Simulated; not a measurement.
**FrCl (rocksalt): a single-point run**

Wanted: a converged single-point run for FrCl (rocksalt), and a check of what comes out. The structure is shown as the input types it.

Method: Kohn-Sham DFT, with the functional, basis and potentials that each input names (as first typed).

1 further run of the same task is left out (it didn't finish).

## Step 1: The system as given

Symmetry: Fm-3m, No. 225, cubic system. The conventional cell has a = 7.229 Å, b = 7.229 Å, c = 7.229 Å, α = 90.00°, β = 90.00°, γ = 90.00°. Around Fr (site symmetry m-3m) lie 6 Cl at 3.61 Å. Cl (site symmetry m-3m) has 6 Fr at 3.61 Å as nearest neighbours.

Structure file:

```cif
data_structure
_symmetry_space_group_name_H-M 'P 1'
_symmetry_Int_Tables_number 1
_cell_length_a 5.1113
_cell_length_b 5.1113
_cell_length_c 5.1113
_cell_angle_alpha 60.000
_cell_angle_beta 60.000
_cell_angle_gamma 60.000
_cell_volume 94.43
loop_
_atom_site_label
_atom_site_type_symbol
_atom_site_fract_x
_atom_site_fract_y
_atom_site_fract_z
_atom_site_occupancy
Fr1 Fr 0.50000 0.50000 0.50000 1
Cl1 Cl 0.00000 0.00000 0.00000 1
```

## Step 2: Running it

Input file input.yaml:

```yaml
crystal:
  lattice:
    - [0.0, 3.6142668521, 3.6142668521]
    - [3.6142668521, 0.0, 3.6142668521]
    - [3.6142668521, 3.6142668521, 0.0]
  atoms:
    - { symbol: Fr, position: [0.5, 0.5, 0.5] }
    - { symbol: Cl, position: [0.0, 0.0, 0.0] }
basis:
  ecutwfc: 600
  ecutrho_ratio: 5
kpoints:
  mp_grid: { grid: [6, 6, 6] }
hamiltonian:
  xc: pbe
  hubbard: { sites: [{ species: Cl, l: f, u_eff: 30.0 }] }
scf:
  occupations: { method: gaussian, width: 0.05 }
  max_iter: 100
output:
  forces: true
  stress: true
```

Launch:

```sh
dft run input.yaml --threads 2 --pin off --max-ram 3072MiB --backend cpu --events-out ev --progress --plain --runs-dir out
```

What it wrote:

```text
Error: inconsistent input (hamiltonian.hubbard.sites[].l, hamiltonian.hubbard.sites[].shell): the file of Cl doesn't list 4f, and it can't be added: PBE doesn't bind the shell 4f of the free atom, whose level lies at +1.14 eV. Type an atom or ion with it (hamiltonian.pseudopotentials.projection_atoms), take another file or name another shell
```

It took 0.1 s on 2 threads of Arm Neoverse V2, shared host; peak memory 0.077 GiB.

## Step 3: Diagnosis

The run ended at the input check. Its message: «inconsistent input (hamiltonian.hubbard.sites[].l, hamiltonian.hubbard.sites[].shell): the file of Cl doesn't list 4f, and it can't be added: PBE doesn't bind the shell 4f of the free atom, whose level lies at +1.14 eV ...»

The suspect setting: hamiltonian.hubbard.sites is [{species: Cl, l: f, u_eff: 30.0}]. U was placed on a shell that is absent, full or empty, where it has nothing to correct.

The cure: delete hamiltonian.hubbard.sites.

## Step 4: Second try

Level of this run: DFT PBE, scalar-relativistic, plane waves, PAW.

Besides the cure, the input differs in scf.max_iter, output requests.

input.yaml: that of step 2 with these lines changed.

```diff
@@ -15,6 +15,4 @@
   xc: pbe
-  hubbard: { sites: [{ species: Cl, l: f, u_eff: 30.0 }] }
 scf:
   occupations: { method: gaussian, width: 0.05 }
-  max_iter: 100
 output:
@@ -22 +20,2 @@
   stress: true
+  eigenvalues: true
```

Launch:

```sh
dft run input.yaml --threads 2 --pin off --max-ram 3072MiB --backend cpu --events-out ev --progress --plain --runs-dir out
```

From the output:

```text
[...]
Basis set: ecut = 600 eV, 3143 PW (Γ), exchange–correlation on 96×96×96 points (8 copies of the dense FFT grid, shifted against one another)
[...]
k-points: 16 of 216
[...]
SCF iter   1: F=—  HF=-15799.212477 eV  |F-HF|=—  |Δ(HF+E_count)|=         —  Δρ=4.91e-2  dr2=4.77e0  ethr=3.10e-3  ⟨swp⟩=6.1  Hψ=1557  notcnv=0
preconditioner: auto → none  [insulator: Δε(μ)=2.331 eV  Ē_g=10.812 eV  σ=0.050 eV  W_gap=1.00  n_scr=14 (ndim 8)  ℏωp=14.3 eV  f_vac=0.042  D(μ)=0.00/eV (n_scr^D=0)  ε∞_Penn≈2.7]
SCF iter   2: F=—  HF=-15797.597270 eV  |F-HF|=—  |Δ(HF+E_count)|=    1.62e0  Δρ=1.83e-2  dr2=5.01e-1  ethr=3.10e-3  ⟨swp⟩=4.6  Hψ=802  notcnv=0
[...]
SCF iter   6: F=—  HF=-15797.461049 eV  |F-HF|=—  |Δ(HF+E_count)|=   8.45e-5  Δρ=1.31e-5  dr2=8.42e-8  ethr=3.85e-10  ⟨swp⟩=7.9  Hψ=2037  notcnv=0
SCF iter   7: F=-15797.461050 eV  HF=-15797.461050 eV  |F-HF|=5.48e-9  |Δ(HF+E_count)|=   2.13e-7  Δρ=2.86e-6  dr2=1.01e-8  ethr=3.24e-10  ⟨swp⟩=3.0  Hψ=1132  notcnv=0
[...]
SCF converged after 7 iterations
Free energy (F): -15797.461050 eV
[...]
E sigma→0 (E₀):  -15797.461050 eV
Fermi energy:    4.370496 eV
[...]
  P = ⅓ Tr σ = 0.0099 GPa (0.099 kbar)
[...]
```

It took 1.7 s on 2 threads of Arm Neoverse V2, shared host; peak memory 0.53 GiB.

## Step 5: What came out

```
                           quantity                    value
                          first try                  refused
                              cause     U on a missing shell
                         second try  converged, 7 SCF cycles
energy (zero set by the potentials)           -15797.4610 eV
                           pressure                 0.01 GPa
                    gap on the mesh                  4.22 eV
                      largest force               0.000 eV/Å
```

In words: The second try converges in 7 SCF cycles. The gap of the reference lacks spin-orbit coupling, though the cell holds Fr.

The gaps are Kohn-Sham values of a semilocal functional, not quasiparticle or optical gaps. Such gaps usually fall short of the measured ones.
